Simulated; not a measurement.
# TaAl3O: what a guessed cell relaxes into, part 2 of 4

Where does this trial cell of TaAl3O go when cell and atoms are let free?

DFT PBE, scalar-relativistic, plane waves, PAW.

## 4. A loose first relaxation

File input.yaml:

```yaml
crystal:
  lattice:
    - [4.00663143, 0.0, 0.0]
    - [0.0, 4.00663143, 0.0]
    - [0.0, 0.0, 4.00663143]
  atoms:
    - { symbol: Ta, position: [0.5, 0.5, 0.5] }
    - { symbol: Al, position: [0.5, 0.5, 0.0] }
    - { symbol: Al, position: [0.0, 0.5, 0.5] }
    - { symbol: Al, position: [0.5, 0.0, 0.5] }
    - { symbol: O, position: [0.0, 0.0, 0.0] }
basis:
  ecutwfc: 420
kpoints:
  mp_grid: { grid: [4, 4, 4] }
hamiltonian:
  xc: pbe
scf:
  occupations: { method: gaussian, width: 0.1 }
  lower_state_search: "off"
output:
  forces: true
  stress: true
  eigenvalues: true
relax:
  adjacent_minimum: "off"
  f_tol: 0.04
  max_steps: 70
  cell: { stress_tol: 0.4 }
```

Run with:

```console
dft run input.yaml --threads 1 --pin off --max-ram 2560MiB --backend cpu --events-out ev --progress --plain --runs-dir out
```

The log of the run:

```text
Warning: RAYON_NUM_THREADS=1 ignored (pool sized by the plan → 1); use --threads N
Engine: dft, aarch64-unknown-linux-gnu
Pseudopotentials: kind: paw
Pseudopotential: Ta, paw, valence charge 13, recommended cutoff 420 eV (normal), Ta.paw
Pseudopotential: Al, paw, valence charge 3, recommended cutoff 420 eV (normal), Al.paw
Pseudopotential: O, paw, valence charge 6, recommended cutoff 420 eV (normal), O.paw
Functional definition: PBE
  parameter kappa = 0.804
  parameter beta = 0.06672455060314922
  exchange = pbe_x(kappa = kappa, mu = beta*pi^2/3)
  correlation = pbe_c(beta = beta)
Crystal: 5 atoms, lattice volume = 64.319 Å³
Basis set: ecut = 420 eV, 1237 PW (Γ), exchange–correlation on 54×54×54 points (8 copies of the dense FFT grid, shifted against one another)
Bands: 19, of which v1, the nominal top of the filled ones, is band 14 counted from 1 (13 counted from 0)
Symmetry: 48 space group operations
Space group: Pm-3m (ITA 221), of the structure as read, at distance tolerance 4.0e-5 Å
k-points: 10 of 64
Non-local potential: Ta, projectors of the file, l = 0: 3, l = 1: 2, l = 2: 2, l = 3: 1
Non-local potential: Al, projectors of the file, l = 0: 2, l = 1: 2, l = 2: 1
Non-local potential: O, projectors of the file, l = 0: 2, l = 1: 2, l = 2: 1
PAW form: soft (Blöchl's): semilocal exchange-correlation on the pseudo side does not see the compensation charge
PAW one-centre angular grid: Ta, 590 points (default); XC on 64 Gauss nodes
PAW one-centre angular grid: Al, 110 points (default); XC on 64 Gauss nodes
PAW one-centre angular grid: O, 110 points (default); XC on 64 Gauss nodes
Initial density: superposition of atomic densities (neutral atoms: chi_scale 0, normalization atom), corrected by the library's trained network
Initial wavefunctions: pseudopotential atomic-orbital guess
Functional: x = pbe(κ = 0.804, μ = 0.2195149727645171), c = pbe(β = 0.06672455060314922)
SCF iter   1: F=—  HF=-12090.881731 eV  |F-HF|=—  |Δ(HF+E_count)|=         —  Δρ=2.18e-2  dr2=3.33e-1  ethr=1.77e-3  ⟨swp⟩=6.4  Hψ=1083  notcnv=0
preconditioner: auto → Kerker (q_TF=auto, 2.375 Å⁻¹)  [metal: Δε(μ)=0.055 eV  Ē_g=7.405 eV  σ=0.100 eV  W_gap=0.29  n_scr=18 (ndim 8)  ℏωp=20.7 eV  f_vac=0.000  D(μ)=4.76/eV (n_scr^D=56)]
SCF iter   2: F=—  HF=-12090.837682 eV  |F-HF|=—  |Δ(HF+E_count)|=   4.40e-2  Δρ=1.11e-2  dr2=9.36e-2  ethr=1.19e-3  ⟨swp⟩=2.0  Hψ=293  notcnv=0
SCF iter   3: F=—  HF=-12090.827531 eV  |F-HF|=—  |Δ(HF+E_count)|=   1.02e-2  Δρ=1.92e-3  dr2=4.47e-3  ethr=3.34e-4  ⟨swp⟩=2.7  Hψ=322  notcnv=0  defer=4
SCF iter   4: F=—  HF=-12090.827421 eV  |F-HF|=—  |Δ(HF+E_count)|=   1.10e-4  Δρ=2.88e-4  dr2=4.21e-5  ethr=1.60e-5  ⟨swp⟩=1.0  Hψ=184  notcnv=0  defer=4
SCF iter   5: F=—  HF=-12090.827972 eV  |F-HF|=—  |Δ(HF+E_count)|=   5.51e-4  Δρ=7.64e-5  dr2=3.69e-6  ethr=1.50e-7  ⟨swp⟩=2.2  Hψ=272  notcnv=0  defer=3
SCF iter   6: F=—  HF=-12090.827973 eV  |F-HF|=—  |Δ(HF+E_count)|=   7.91e-7  Δρ=1.58e-5  dr2=1.70e-7  ethr=1.32e-8  ⟨swp⟩=2.3  Hψ=302  notcnv=0  defer=3
SCF iter   7: F=-12090.827973 eV  HF=-12090.827973 eV  |F-HF|=1.15e-9  |Δ(HF+E_count)|=   3.05e-8  Δρ=2.32e-6  dr2=3.83e-9  ethr=3.57e-10  ⟨swp⟩=7.6  Hψ=874  notcnv=0
SCF 1 converged in 7 iterations: F = -12090.827973 eV  dr2 = 3.83e-9
relax step   1: F+E_penalty+E_count = -12090.82797310 eV  Δ(F+E_penalty+E_count) = +0.000e0 eV  max|allowed force component| = 2.727e-28 eV/Å  Δτ_max = 0.0000 Å  P = +96.138 GPa  Ω = 64.319 Å³  (7 SCF iters, dr2 threshold 1.00e-7 eV, accepted)
Crystal: 5 atoms, lattice volume = 74.191 Å³
Basis set: ecut = 420 eV, 1419 PW (Γ), exchange–correlation on 54×54×54 points (8 copies of the dense FFT grid, shifted against one another)
Initial density: handed on by an earlier stage of this run
Initial wavefunctions: those handed on with the density
SCF iter   1: F=—  HF=-12097.611417 eV  |F-HF|=—  |Δ(HF+E_count)|=         —  Δρ=1.05e-1  dr2=1.77e1  ethr=3.10e-3  ⟨swp⟩=5.5  Hψ=886  notcnv=0
preconditioner: auto → Resta (q_TF=auto, 2.319 Å⁻¹)  ε∞=8.2  [insulator: Δε(μ)=0.110 eV  Ē_g=7.171 eV  σ=0.100 eV  W_gap=0.50  n_scr=18 (ndim 8)  ℏωp=19.3 eV  f_vac=0.000  D(μ)=6.82/eV (n_scr^D=80)  ε∞_Penn≈8.2]
SCF iter   2: F=—  HF=-12095.669830 eV  |F-HF|=—  |Δ(HF+E_count)|=    1.94e0  Δρ=2.24e-2  dr2=8.61e-1  ethr=3.10e-3  ⟨swp⟩=2.8  Hψ=427  notcnv=0  defer=6
preconditioner: auto → Kerker (q_TF=auto, 2.319 Å⁻¹)  [metal: Δε(μ)=0.017 eV  Ē_g=6.783 eV  σ=0.100 eV  W_gap=0.09  n_scr=18 (ndim 8)  ℏωp=19.3 eV  f_vac=0.000  D(μ)=10.44/eV (n_scr^D=170)]
SCF iter   3: F=—  HF=-12095.531466 eV  |F-HF|=—  |Δ(HF+E_count)|=   1.38e-1  Δρ=1.73e-2  dr2=1.84e-1  ethr=3.07e-3  ⟨swp⟩=1.8  Hψ=255  notcnv=0  defer=2
SCF iter   4: F=—  HF=-12095.511440 eV  |F-HF|=—  |Δ(HF+E_count)|=   2.00e-2  Δρ=9.13e-3  dr2=1.44e-1  ethr=6.57e-4  ⟨swp⟩=2.2  Hψ=343  notcnv=0  defer=2
SCF iter   5: F=—  HF=-12095.503056 eV  |F-HF|=—  |Δ(HF+E_count)|=   8.38e-3  Δρ=2.72e-3  dr2=1.71e-2  ethr=5.15e-4  ⟨swp⟩=1.0  Hψ=205  notcnv=0  defer=2
SCF iter   6: F=—  HF=-12095.501899 eV  |F-HF|=—  |Δ(HF+E_count)|=   1.16e-3  Δρ=3.52e-4  dr2=1.69e-4  ethr=6.12e-5  ⟨swp⟩=1.0  Hψ=196  notcnv=0  defer=2
SCF iter   7: F=—  HF=-12095.502995 eV  |F-HF|=—  |Δ(HF+E_count)|=   1.10e-3  Δρ=2.75e-4  dr2=8.46e-5  ethr=6.03e-7  ⟨swp⟩=2.4  Hψ=286  notcnv=0  defer=2
SCF iter   8: F=—  HF=-12095.502990 eV  |F-HF|=—  |Δ(HF+E_count)|=   5.18e-6  Δρ=4.15e-5  dr2=1.90e-6  ethr=3.02e-7  ⟨swp⟩=1.0  Hψ=188  notcnv=0  defer=2
SCF iter   9: F=-12095.502989 eV  HF=-12095.502989 eV  |F-HF|=9.47e-8  |Δ(HF+E_count)|=   1.90e-7  Δρ=1.07e-5  dr2=1.06e-7  ethr=1.79e-9  ⟨swp⟩=5.9  Hψ=726  notcnv=0
SCF 2 converged in 9 iterations: F = -12095.502989 eV  dr2 = 1.06e-7
relax step   2: F+E_penalty+E_count = -12095.50298930 eV  Δ(F+E_penalty+E_count) = -4.675e0 eV  max|allowed force component| = 4.696e-29 eV/Å  Δτ_max = 0.0000 Å  P = +59.207 GPa  Ω = 74.191 Å³  energy of the carried Pulay correction = -1.379e-2 eV  (9 SCF iters, dr2 threshold 5.00e-7 eV, accepted)
Crystal: 5 atoms, lattice volume = 85.026 Å³
Basis set: ecut = 420 eV, 1647 PW (Γ), exchange–correlation on 54×54×54 points (8 copies of the dense FFT grid, shifted against one another)
SCF iter   1: F=—  HF=-12100.471134 eV  |F-HF|=—  |Δ(HF+E_count)|=         —  Δρ=9.24e-2  dr2=1.61e1  ethr=3.10e-3  ⟨swp⟩=5.7  Hψ=899  notcnv=0
preconditioner: auto → Resta (q_TF=auto, 2.267 Å⁻¹)  ε∞=8.3  [insulator: Δε(μ)=0.150 eV  Ē_g=6.668 eV  σ=0.100 eV  W_gap=0.70  n_scr=18 (ndim 8)  ℏωp=18.0 eV  f_vac=0.000  D(μ)=3.43/eV (n_scr^D=26)  ε∞_Penn≈8.3]
SCF iter   2: F=—  HF=-12098.742827 eV  |F-HF|=—  |Δ(HF+E_count)|=    1.73e0  Δρ=1.87e-2  dr2=7.80e-1  ethr=3.10e-3  ⟨swp⟩=2.7  Hψ=410  notcnv=0  defer=5
preconditioner: auto → Kerker (q_TF=auto, 2.267 Å⁻¹)  [metal: Δε(μ)=0.044 eV  Ē_g=6.230 eV  σ=0.100 eV  W_gap=0.24  n_scr=18 (ndim 8)  ℏωp=18.0 eV  f_vac=0.000  D(μ)=8.72/eV (n_scr^D=122)]
SCF iter   3: F=—  HF=-12098.615139 eV  |F-HF|=—  |Δ(HF+E_count)|=   1.28e-1  Δρ=1.72e-2  dr2=2.43e-1  ethr=2.79e-3  ⟨swp⟩=2.2  Hψ=276  notcnv=0  defer=2
SCF iter   4: F=—  HF=-12098.595761 eV  |F-HF|=—  |Δ(HF+E_count)|=   1.94e-2  Δρ=9.03e-3  dr2=1.78e-1  ethr=8.68e-4  ⟨swp⟩=2.0  Hψ=275  notcnv=0  defer=2
SCF iter   5: F=—  HF=-12098.588404 eV  |F-HF|=—  |Δ(HF+E_count)|=   7.36e-3  Δρ=5.56e-3  dr2=6.97e-2  ethr=6.36e-4  ⟨swp⟩=1.0  Hψ=196  notcnv=0  defer=2
SCF iter   6: F=—  HF=-12098.584243 eV  |F-HF|=—  |Δ(HF+E_count)|=   4.16e-3  Δρ=1.96e-3  dr2=8.05e-3  ethr=2.49e-4  ⟨swp⟩=1.0  Hψ=188  notcnv=0  defer=2
SCF iter   7: F=—  HF=-12098.583834 eV  |F-HF|=—  |Δ(HF+E_count)|=   4.09e-4  Δρ=1.48e-4  dr2=5.09e-5  ethr=2.87e-5  ⟨swp⟩=1.0  Hψ=188  notcnv=0  defer=2
SCF iter   8: F=—  HF=-12098.585079 eV  |F-HF|=—  |Δ(HF+E_count)|=   1.25e-3  Δρ=5.66e-5  dr2=4.06e-6  ethr=1.82e-7  ⟨swp⟩=2.3  Hψ=273  notcnv=0  defer=2
SCF iter   9: F=—  HF=-12098.585079 eV  |F-HF|=—  |Δ(HF+E_count)|=   3.12e-7  Δρ=2.53e-5  dr2=1.39e-6  ethr=1.79e-9  ⟨swp⟩=7.1  Hψ=867  notcnv=0
SCF iter  10: F=-12098.585078 eV  HF=-12098.585078 eV  |F-HF|=1.39e-9  |Δ(HF+E_count)|=   1.21e-7  Δρ=1.68e-6  dr2=2.31e-9  ethr=1.79e-9  ⟨swp⟩=4.0  Hψ=595  notcnv=0
SCF 3 converged in 10 iterations: F = -12098.585078 eV  dr2 = 2.31e-9
relax step   3: F+E_penalty+E_count = -12098.58507839 eV  Δ(F+E_penalty+E_count) = -3.082e0 eV  max|allowed force component| = 2.659e-30 eV/Å  Δτ_max = 0.0000 Å  P = +34.370 GPa  Ω = 85.026 Å³  energy of the carried Pulay correction = -2.685e-2 eV  (10 SCF iters, dr2 threshold 5.00e-7 eV, accepted)
[... from here on, the SCF cycles and remarks between the steps are left out ...]
relax step   4: F+E_penalty+E_count = -12100.41053132 eV  Δ(F+E_penalty+E_count) = -1.825e0 eV  max|allowed force component| = 1.354e-29 eV/Å  Δτ_max = 0.0000 Å  P = +16.622 GPa  Ω = 96.867 Å³  energy of the carried Pulay correction = -3.915e-2 eV  (9 SCF iters, dr2 threshold 5.00e-7 eV, accepted)
relax step   5: F+E_penalty+E_count = -12101.17613838 eV  Δ(F+E_penalty+E_count) = -7.656e-1 eV  max|allowed force component| = 6.774e-30 eV/Å  Δτ_max = 0.0000 Å  P = +3.579 GPa  Ω = 109.759 Å³  energy of the carried Pulay correction = -5.071e-2 eV  (9 SCF iters, dr2 threshold 5.00e-7 eV, accepted)
relax step   6: F+E_penalty+E_count = -12101.22386092 eV  Δ(F+E_penalty+E_count) = -4.772e-2 eV  max|allowed force component| = 4.076e-30 eV/Å  Δτ_max = 0.0000 Å  P = +0.443 GPa  Ω = 113.915 Å³  energy of the carried Pulay correction = -5.409e-2 eV  (8 SCF iters, dr2 threshold 5.00e-7 eV, accepted)
relax step   7: F+E_penalty+E_count = -12101.22424292 eV  Δ(F+E_penalty+E_count) = -3.820e-4 eV  max|allowed force component| = 4.235e-30 eV/Å  Δτ_max = 0.0000 Å  P = +0.007 GPa  Ω = 114.546 Å³  energy of the carried Pulay correction = -5.459e-2 eV  (6 SCF iters, dr2 threshold 4.90e-7 eV, accepted)
relax step   8: F+E_penalty+E_count = -12102.02064453 eV  Δ(F+E_penalty+E_count) = -7.964e-1 eV  max|allowed force component| = 1.171e-29 eV/Å  Δτ_max = 0.0000 Å  P = +5.864 GPa  Ω = 114.546 Å³  stress off target by 5.86e0 GPa  SCF on the basis re-selected at this cell (its energy is not comparable with the rows above)  (9 SCF iters)
relax step   9: F+E_penalty+E_count = -12102.24573243 eV  Δ(F+E_penalty+E_count) = -2.251e-1 eV  max|allowed force component| = 1.682e-29 eV/Å  Δτ_max = 0.0000 Å  P = +2.127 GPa  Ω = 124.475 Å³  energy of the carried Pulay correction = -1.092e-2 eV  (10 SCF iters, dr2 threshold 5.00e-7 eV, accepted)
relax step  10: F+E_penalty+E_count = -12102.26069067 eV  Δ(F+E_penalty+E_count) = -1.496e-2 eV  max|allowed force component| = 7.655e-30 eV/Å  Δτ_max = 0.0000 Å  P = -1.126 GPa  Ω = 138.452 Å³  energy of the carried Pulay correction = -3.367e-2 eV  (10 SCF iters, dr2 threshold 5.00e-7 eV, accepted)
relax step  11: F+E_penalty+E_count = -12102.28730412 eV  Δ(F+E_penalty+E_count) = -2.661e-2 eV  max|allowed force component| = 9.217e-30 eV/Å  Δτ_max = 0.0000 Å  P = -0.011 GPa  Ω = 133.273 Å³  energy of the carried Pulay correction = -2.556e-2 eV  (7 SCF iters, dr2 threshold 5.00e-7 eV, accepted)
iter 1 solved again at ethr=1.32e-5 eV; its pass at ethr=3.10e-3 eV (dr2=3.71e-3 eV) is discarded
SCF iter   1: F=—  HF=-12102.316497 eV  |F-HF|=—  |Δ(HF+E_count)|=         —  Δρ=1.26e-3  dr2=1.97e-3  ethr=1.32e-5  ⟨swp⟩=2.1  Hψ=1316  notcnv=0
preconditioner: auto → Kerker (q_TF=auto, 2.104 Å⁻¹)  [metal: Δε(μ)=0.015 eV  Ē_g=3.620 eV  σ=0.100 eV  W_gap=0.08  n_scr=18 (ndim 8)  ℏωp=13.6 eV  f_vac=0.000  D(μ)=25.03/eV (n_scr^D=460)]
SCF iter   2: F=—  HF=-12102.317416 eV  |F-HF|=—  |Δ(HF+E_count)|=   9.19e-4  Δρ=5.81e-4  dr2=3.79e-4  ethr=7.03e-6  ⟨swp⟩=1.0  Hψ=190  notcnv=0
SCF iter   3: F=—  HF=-12102.317751 eV  |F-HF|=—  |Δ(HF+E_count)|=   3.35e-4  Δρ=4.52e-5  dr2=1.69e-6  ethr=1.35e-6  ⟨swp⟩=1.0  Hψ=190  notcnv=0
SCF iter   4: F=—  HF=-12102.317668 eV  |F-HF|=—  |Δ(HF+E_count)|=   8.39e-5  Δρ=2.15e-5  dr2=8.62e-7  ethr=6.03e-9  ⟨swp⟩=2.0  Hψ=287  notcnv=0
SCF iter   5: F=—  HF=-12102.317668 eV  |F-HF|=—  |Δ(HF+E_count)|=   1.02e-8  Δρ=3.65e-6  dr2=5.12e-8  ethr=3.08e-9  ⟨swp⟩=1.0  Hψ=190  notcnv=0
SCF iter   6: F=-12102.317668 eV  HF=-12102.317668 eV  |F-HF|=1.96e-10  |Δ(HF+E_count)|=   1.04e-9  Δρ=1.15e-6  dr2=1.39e-9  ethr=1.14e-11  ⟨swp⟩=3.4  Hψ=717  notcnv=0
SCF 12 converged in 6 iterations: F = -12102.317668 eV  dr2 = 1.39e-9
relax step  12: F+E_penalty+E_count = -12102.31766757 eV  Δ(F+E_penalty+E_count) = -3.036e-2 eV  max|allowed force component| = 1.189e-29 eV/Å  Δτ_max = 0.0000 Å  P = +0.164 GPa  Ω = 133.273 Å³  stress off target by 1.64e-1 GPa  SCF on the basis re-selected at this cell (its energy is not comparable with the rows above)  (6 SCF iters)
basis re-selected at this cell: Δ(F+E_penalty+E_count) = -3.036e-2 eV, ΔP = +0.175 GPa vs the last step (what re-selecting the basis moved, of the pressure what is left beyond the Pulay correction that the steps carried, after the strain that the cell walked since its last selection, with what the two solves' SCF thresholds leave and, on support functions, any second-order correction that the steps lacked; it is no measure of the basis error at this ecutwfc). This SCF's stress stands 1.64e-1 GPa from its target on what of the cell is left free (relax.cell.stress_tol is 4.00e-1 GPa) and its largest allowed force component is 1.19e-29 eV/Å (relax.f_tol is 4.00e-2 eV/Å): within both
SCF converged after 6 iterations
Free energy (F): -12102.317668 eV
Harris-Foulkes:  -12102.317668 eV  (|F-HF|=1.96e-10)
Internal energy: -12102.192909 eV  (E = F + TS)
E sigma→0 (E₀):  -12102.255288 eV
Entropy (-TS):   -0.124759 eV (-24.952 meV/atom)
Fermi energy:    3.201768 eV
--- Per-component energies (eV) ---
  E_band       = -309.970523
  E_kinetic    = 590.887162
  E_local      = -1863.863768  (includes V_loc(G=0)·N_el)
  E_nonlocal   = 99.884578
  E_hartree    = 695.676449
  E_xc         = -400.522546
  E_vxc        = -370.058492  (∫ρ·V_xc dr)
  E_paw        = -9955.437259  (= ΣΔE_a)
  E_vpaw       = -158.174767  (= ΣTr[D̂ρ^β])
  E_aug_tail   = 0.002374  (compensation charges beyond the density's cutoff)
  E_ewald      = -1268.819898
  E_smearing   = -0.124759  (= −TS)
  E_closure    = 0.000000  (closes the sum)
  Σ components = -12102.317668   (vs F -12102.317668, Δ=0.00e0)
--- Forces (eV/Å), atoms counted from 1 ---
  atom   1  Ta    -0.00000000    -0.00000000     0.00000000
  atom   2  Al    -0.00000000     0.00000000    -0.00000000
  atom   3  Al     0.00000000    -0.00000000     0.00000000
  atom   4  Al     0.00000000    -0.00000000     0.00000000
  atom   5  O      0.00000000    -0.00000000    -0.00000000
  max |Σ_I F_I| component: 1.42e-29 eV/Å
--- Stress (GPa, compression-positive) ---
        0.164062      -0.000000       0.000000
       -0.000000       0.164062       0.000000
        0.000000       0.000000       0.164062
  P = ⅓ Tr σ = 0.1641 GPa (1.641 kbar)
--- Band table (eV; the first three rows and the last of 10) ---
  k-point 0: bands = ["-63.5769", "-30.2265", "-30.2265", "-30.2265", "-12.0883", "-3.3344", "-0.1409", "-0.1409", "2.0551", "2.0551", "2.0551", "3.7170", "3.7170", "3.7170", "3.7574", "3.7574", "3.7574", "7.2540", "7.3250"]
  k-point 1: bands = ["-63.5769", "-30.2286", "-30.2265", "-30.2265", "-12.0859", "-3.0876", "-0.3021", "-0.0840", "2.0910", "2.0910", "2.1849", "2.8458", "3.4441", "3.4441", "3.7420", "3.8181", "3.8181", "6.3406", "7.0856"]
  k-point 2: bands = ["-63.5769", "-30.2307", "-30.2265", "-30.2265", "-12.0835", "-2.7783", "-0.5268", "-0.0241", "1.9830", "2.1246", "2.1246", "2.5873", "3.3151", "3.3151", "3.7520", "3.7520", "3.7675", "5.8451", "6.5227"]
  k-point 9: bands = ["-63.5767", "-30.2307", "-30.2307", "-30.2307", "-12.0766", "-0.2848", "0.0990", "0.0990", "0.0990", "1.2297", "1.2297", "1.2297", "2.4843", "2.4843", "3.2188", "3.2188", "3.2188", "7.8906", "7.8906"]
--- Relaxed structure (10 steps of the walk, 10 accepted, 2 SCFs on fresh bases) ---
  F+E_penalty+E_count = -12102.31766757 eV   max|allowed force component| = 1.189e-29 eV/Å   (the final SCF, on the basis selected at the relaxed cell)
  cell:  # Å, volume = 133.2728 Å³
    - [5.107956216638762, 3.097537327222805e-33, 4.846923693374543e-33]
    - [5.296307347064899e-34, 5.107956216638762, 1.2839532962581572e-34]
    - [1.5086451231033349e-33, 1.2839532962581572e-34, 5.107956216638762]
  atoms:
    - { symbol: Ta, position: [0.5, 0.5, 0.5] }
    - { symbol: Al, position: [0.5, 0.5, -4.8068557790630856e-35] }
    - { symbol: Al, position: [6.3130039231706065e-34, 0.5, 0.5] }
    - { symbol: Al, position: [0.5, -2.1150165427878374e-34, 0.5] }
    - { symbol: O, position: [4.870947189450266e-34, -5.127312830998898e-35, -3.204570519377125e-35] }
```

Run time: 19 s. Hardware: 1 thread of Arm Neoverse V1, shared host; peak memory 0.36 GiB.

Relaxation path:

| step | E - E(step 1) (eV/cell) | largest force component (eV/Å) | pressure (GPa) | volume (Å³) |
| --- | --- | --- | --- | --- |
| 1 | 0.0000 | 0.0000 | 96.14 | 64.32 |
| 2 | -4.6750 | 0.0000 | 59.21 | 74.19 |
| 3 | -7.7571 | 0.0000 | 34.37 | 85.03 |
| 4 | -9.5826 | 0.0000 | 16.62 | 96.87 |
| 5 | -10.3482 | 0.0000 | 3.58 | 109.76 |
| 6 | -10.3959 | 0.0000 | 0.44 | 113.91 |
| 7 | -10.3963 | 0.0000 | 0.01 | 114.55 |
| 8 | -11.1927 | 0.0000 | 5.86 | 114.55 |
| 9 | -11.4178 | 0.0000 | 2.13 | 124.47 |
| 10 | -11.4327 | 0.0000 | -1.13 | 138.45 |
| 11 | -11.4593 | 0.0000 | -0.01 | 133.27 |
| 12 | -11.4897 | 0.0000 | 0.16 | 133.27 |

Step 1 is the start. Steps 8, 12 each repeat the geometry before them on a plane-wave basis chosen anew, so the energy can jump there without any move.

|  | before | after | change |
| --- | --- | --- | --- |
| a (Å) | 4.007 | 5.108 | +27.5 % |
| b (Å) | 4.007 | 5.108 | +27.5 % |
| c (Å) | 4.007 | 5.108 | +27.5 % |
| volume (Å³/atom) | 12.86 | 26.65 | +107.2 % |
| shortest distance (Å) | 2.003 | 2.554 | +27.5 % |
| space group (0.01 Å) | Pm-3m | Pm-3m | same |

Forces and stress were held to the start's 48 operations: a distortion of lower symmetry was not tested.

## 5. Spin check on a coarse mesh

File input.yaml:

```yaml
crystal:
  lattice:
    - [5.1079562166, 0.0, 0.0]
    - [0.0, 5.1079562166, 0.0]
    - [0.0, 0.0, 5.1079562166]
  atoms:
    - { symbol: Ta, position: [0.5, 0.5, 0.5], spin: 1.0 }
    - { symbol: Al, position: [0.5, 0.5, 0.0] }
    - { symbol: Al, position: [0.0, 0.5, 0.5] }
    - { symbol: Al, position: [0.5, 0.0, 0.5] }
    - { symbol: O, position: [0.0, 0.0, 0.0] }
basis:
  ecutwfc: 420
kpoints:
  mp_grid: { grid: [4, 4, 4] }
hamiltonian:
  xc: pbe
scf:
  occupations: { method: gaussian, width: 0.1 }
  lower_state_search: "off"
output:
  forces: true
  stress: true
  eigenvalues: true
  populations: true
magnetization:
  spin_polarized: true
```

Run with:

```console
dft run input.yaml --threads 1 --pin off --max-ram 2560MiB --backend cpu --events-out ev --progress --plain --runs-dir out
```

The log of the run, shortened:

```text
[...]
SCF converged after 22 iterations
Magnetization: 4.0899 μB (16.0450 up, 11.9550 down)
Absolute magnetization: 4.1508 μB (∫|ρ↑−ρ↓|, with the PAW one-centre terms)
Spin contamination: 0.0423 ħ² per cell (⟨S²⟩ above its minimum at these occupations)
[...]
--- Löwdin populations: 5 sites ---
  site symbol       q [e]    m [muB]
     0     Ta     13.1667     1.7977
     1     Al      2.7648     0.2511
     2     Al      2.7648     0.2511
     3     Al      2.7648     0.2511
     4      O      6.3679     1.4838
  spilling = 0.006113 (of n_electrons = 28.000000)
```

Wall time 8.3 s (1 thread of Arm Neoverse V1, shared host); peak memory 0.37 GiB.

Site by site:

```
atom  moment in the atom's sphere (μB)  Löwdin electrons
 Ta1                              0.92             13.17
 Al2                              0.12              2.76
 Al3                              0.12              2.76
 Al4                              0.12              2.76
  O5                              1.42              6.37
```

The Löwdin counts miss 0.17 of the 28 electrons, which the atomic orbitals do not span, so they are no charges.

The same cell is solved with trial moments on Ta. The largest site moment that stays is 1.42 μB and the cell's total 4.09 μB. The workflow keeps spin only above 0.25 μB on a site, so spin is kept from here on.

(Continued in part 3 of 4.)
